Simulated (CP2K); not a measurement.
# PM3 run of CH6FGeNO (SMILES N[C](O)(F)[GeH3])

Aim: the vertical ionisation energy of CH6FGeNO at PM3, from 2 runs. 

The results are computed with CP2K 2026.2.

4 further runs of the same task are left out: 1 that didn't finish, 3 set aside as unsound or not needed.

**1. The structure to begin with**

CH6FGeNO: 11 atoms, total charge 0, spin state singlet. As SMILES, `N[C](O)(F)[GeH3]`. The shape comes from a force field and isn't a relaxed structure. This is one conformer, not always the lowest.

Bond lengths: N1–C2 1.401 Å, C2–O3 1.384 Å, C2–F4 1.402 Å, C2–Ge5 1.949 Å, N1–H6 1.021 Å, N1–H7 1.073 Å, O3–H8 0.951 Å, Ge5–H9 1.608 Å, Ge5–H10 1.552 Å, Ge5–H11 1.520 Å. Some angles: N1–C2–O3 108.8°, N1–C2–F4 112.1°, N1–C2–Ge5 110.7°, O3–C2–F4 109.9°, O3–C2–Ge5 110.0°, F4–C2–Ge5 105.4°, C2–N1–H6 113.8°, C2–N1–H7 109.4°, C2–O3–H8 108.9°, C2–Ge5–H9 108.7°.

**2. Energy and gradient at PM3**

job.inp

```
&GLOBAL
    PROJECT job
    RUN_TYPE ENERGY_FORCE
    PRINT_LEVEL MEDIUM
&END GLOBAL

&FORCE_EVAL
    METHOD Quickstep
    &DFT
        ! Quickstep
        &QS
            METHOD PM3
            EPS_DEFAULT 1.0E-10
            &SE
                &COULOMB
                    CUTOFF [angstrom] 50
                    RC_RANGE [angstrom] 0
                &END COULOMB
                &EXCHANGE
                    CUTOFF [angstrom] 50
                    RC_RANGE [angstrom] 0
                &END EXCHANGE
            &END SE
        &END QS
        ! cluster boundary conditions
        &POISSON
            PERIODIC NONE
            POISSON_SOLVER ANALYTIC
        &END POISSON
        ! self-consistent field
        &SCF
            SCF_GUESS ATOMIC
            EPS_SCF 1.0E-06
            MAX_SCF 40
            &OT
                MINIMIZER DIIS
                PRECONDITIONER FULL_SINGLE_INVERSE
            &END OT
            &OUTER_SCF
                EPS_SCF 1.0E-06
                MAX_SCF 10
            &END OUTER_SCF
        &END SCF
        ! extra output
        &PRINT
            &MOMENTS
                PERIODIC F
                REFERENCE COM
                MAX_MOMENT 1
            &END MOMENTS
            &MO_CUBES
                NLUMO 3
                NHOMO -1
                WRITE_CUBE F
            &END MO_CUBES
            &HIRSHFELD OFF
            &END HIRSHFELD
        &END PRINT
    &END DFT
    ! structure
    &SUBSYS
        ! box in angstrom
        &CELL
            ABC 12.5 12.1 10.9
            PERIODIC NONE
        &END CELL
        &COORD
            N      4.582400     5.704200     5.488950
            C      5.951200     5.433000     5.608650
            O      6.189600     4.889700     6.859550
            F      6.404300     4.555700     4.612850
            Ge     6.998400     7.060400     5.378650
            H      3.992600     4.871300     5.524750
            H      4.269500     6.329200     6.303150
            H      5.852400     4.000800     6.878650
            H      6.598600     8.099200     6.539150
            H      8.507400     6.737000     5.546250
            H      6.704800     7.679500     4.021350
        &END COORD
    &END SUBSYS
    ! extra output
    &PRINT
        &FORCES ON
        &END FORCES
    &END PRINT
&END FORCE_EVAL
```

Command:

```
OMP_NUM_THREADS=1 cp2k.psmp job.inp > job.out
```

Standard output, cut to the lines that bear on the results:

```text
CP2K| version string:                                       CP2K version 2026.2
[...]
 GLOBAL| Method name                                                        CP2K
[...]
 GLOBAL| Run type                                                   ENERGY_FORCE
[...]
                             - Atoms:                                         11
[...]
                             - Spherical basis functions:                     26
[...]
 Number of electrons:                                                         32
[...]
     1 OT DIIS     0.80E-01    0.0     0.26160111       -38.0917010659 -3.81E+01
[...]
    16 OT DIIS     0.80E-01    0.0     0.00000097       -43.8755119669 -2.33E-10
  *** SCF run converged in    16 steps ***
  Core-core repulsion energy [eV]:                           2477.19438055769751
  Core Hamiltonian energy [eV]:                             -1954.32135705606356
  Two-electron integral energy [eV]:                        -3433.57284307055397
  Electronic energy [eV]:                                   -3671.10777859134032
  Total energy [eV]:                                        -1193.91339803364303
  Atomic reference energy [eV]:                              1191.30832482346159
  Heat of formation [kcal/mol]:                               -60.07442012867516
[...]
 SE_DIPOLE| Moment [Debye]          0.70751565      -0.35833853      -1.20999543
 SE_DIPOLE| Derivative [a.u.]       0.00000000       0.00000000       0.00000000
 *** WARNING in qs_scf_post_se.F:140 :: Printing of MO cube files not ***
 *** implemented for Semi-Empirical method.                           ***
 ENERGY| Total FORCE_EVAL ( QS ) energy [hartree]            -43.875511966971722
 FORCES| Atomic forces [hartree/bohr]
 FORCES|   Atom     x               y               z               |f|
 FORCES|      1 -7.83422259E-02  2.64487098E-02  2.22260837E-02   8.56214775E-02
 FORCES|      2  5.81132971E-02 -2.67610421E-02 -2.60364204E-02   6.90739014E-02
 FORCES|      3  1.48745205E-02 -7.47881289E-03  1.16852374E-04   1.66492539E-02
 FORCES|      4 -1.90585476E-02  2.12029666E-02  3.51845306E-02   4.52851546E-02
 FORCES|      5  1.48821198E-03  1.51222749E-02  2.26396325E-02   2.72662966E-02
 FORCES|      6  9.02038984E-03  1.18800589E-02 -2.96345651E-03   1.52080671E-02
 FORCES|      7  1.36423710E-02 -2.46240219E-02 -3.73201064E-02   4.67466264E-02
 FORCES|      8  1.56260018E-03 -3.78363660E-03  4.34895859E-03   5.97252594E-03
 FORCES|      9  7.49025306E-03 -1.49774393E-02 -1.95361228E-02   2.57310643E-02
 FORCES|     10 -1.10814952E-02  3.82020607E-03 -2.44344844E-03   1.19734686E-02
 FORCES|     11  2.29062509E-03 -8.49263411E-04  3.78349670E-03   4.50367171E-03
 FORCES| Sum     1.87350135E-15  4.99600361E-16 -3.37924133E-15
 FORCES| Total atomic force                                       3.89600819E-15
[...]
```

Wall time 1.1 s (1 thread of Arm Neoverse N1, shared host); peak memory 0.14 GiB.

**3. The doublet cation at the same level**

qs.inp

```
&GLOBAL
   PROJECT_NAME qs
   RUN_TYPE ENERGY_FORCE
   PRINT_LEVEL MEDIUM
&END GLOBAL

&FORCE_EVAL
   METHOD QS
   &DFT
      CHARGE 1
      MULTIPLICITY 2
      LSD T
      ! Quickstep
      &QS
         METHOD PM3
         EPS_DEFAULT 1.0E-10
         &SE
            &COULOMB
               CUTOFF [angstrom] 50
               RC_RANGE [angstrom] 0
            &END COULOMB
            &EXCHANGE
               CUTOFF [angstrom] 50
               RC_RANGE [angstrom] 0
            &END EXCHANGE
         &END SE
      &END QS
      ! isolated system
      &POISSON
         PERIODIC NONE
         POISSON_SOLVER ANALYTIC
      &END POISSON
      &SCF
         SCF_GUESS ATOMIC
         EPS_SCF 1.0E-06
         MAX_SCF 50
         &OT
            MINIMIZER DIIS
            PRECONDITIONER FULL_ALL
         &END OT
         &OUTER_SCF
            EPS_SCF 1.0E-06
            MAX_SCF 5
         &END OUTER_SCF
      &END SCF
      &PRINT
         &MOMENTS
            PERIODIC F
            REFERENCE COM
            MAX_MOMENT 1
         &END MOMENTS
         &MO_CUBES
            NLUMO 3
            NHOMO -1
            WRITE_CUBE F
         &END MO_CUBES
         &HIRSHFELD OFF
         &END HIRSHFELD
      &END PRINT
   &END DFT
   ! structure
   &SUBSYS
      ! vacuum box
      &CELL
         ABC 12.5 12.1 10.9
         PERIODIC NONE
      &END CELL
      &COORD
         N      4.582400     5.704200     5.488950
         C      5.951200     5.433000     5.608650
         O      6.189600     4.889700     6.859550
         F      6.404300     4.555700     4.612850
         Ge     6.998400     7.060400     5.378650
         H      3.992600     4.871300     5.524750
         H      4.269500     6.329200     6.303150
         H      5.852400     4.000800     6.878650
         H      6.598600     8.099200     6.539150
         H      8.507400     6.737000     5.546250
         H      6.704800     7.679500     4.021350
      &END COORD
   &END SUBSYS
   &PRINT
      &FORCES ON
      &END FORCES
   &END PRINT
&END FORCE_EVAL
```

Command:

```
OMP_NUM_THREADS=1 cp2k.psmp -i qs.inp > qs.out 2>&1
```

Standard output, cut to the lines that bear on the results:

```text
CP2K| version string:                                       CP2K version 2026.2
[...]
 GLOBAL| Method name                                                        CP2K
[...]
 GLOBAL| Run type                                                   ENERGY_FORCE
[...]
                             - Atoms:                                         11
[...]
                             - Spherical basis functions:                     26
[...]
 Number of electrons:                                                         16
[...]
     1 OT DIIS     0.15E+00    0.0     0.18423866       -37.8081533673 -3.78E+01
[...]
    17 OT DIIS     0.15E+00    0.0     0.00000078       -43.5280547328 -5.32E-10
  *** SCF run converged in    17 steps ***
  Core-core repulsion energy [eV]:                           2477.19438055769751
  Core Hamiltonian energy [eV]:                             -1908.31189653657179
  Two-electron integral energy [eV]:                        -3506.68217976831193
  Electronic energy [eV]:                                   -3661.65298642072730
  Total energy [eV]:                                        -1184.45860586303047
  Atomic reference energy [eV]:                              1191.30832482346159
  Heat of formation [kcal/mol]:                               157.95828423709497
[...]
 SE_DIPOLE| Moment [Debye]          7.25886885       1.25095238      -1.09140063
 SE_DIPOLE| Derivative [a.u.]       0.00000000       0.00000000       0.00000000
 *** WARNING in qs_scf_post_se.F:140 :: Printing of MO cube files not ***
 *** implemented for Semi-Empirical method.                           ***
 ENERGY| Total FORCE_EVAL ( QS ) energy [hartree]            -43.528054732954971
[...]
```

Run time: 2 s. Hardware: 1 thread of Arm Neoverse N1, shared host; peak memory 0.14 GiB.

**4. What came out**

Level: PM3.

```
                                                   quantity           value
                             singlet CH6FGeNO: total energy    -43.87551 Eh
                            singlet CH6FGeNO: dipole moment          1.45 D
singlet CH6FGeNO: heat of formation at this unrelaxed shape  -60.1 kcal/mol
                 singlet CH6FGeNO: largest force on an atom      4.403 eV/Å
                               doublet cation: total energy    -43.52805 Eh
  doublet cation: heat of formation at this unrelaxed shape  158.0 kcal/mol
                   doublet cation: largest force on an atom      5.714 eV/Å
         vertical ionisation energy (to the doublet cation)        9.455 eV
```

In words: The vertical ionisation energy comes to 9.45 eV (218 kcal/mol). The largest force (singlet CH6FGeNO) is 4.40 eV/Å: the shape isn't a stationary point for this species at this level.
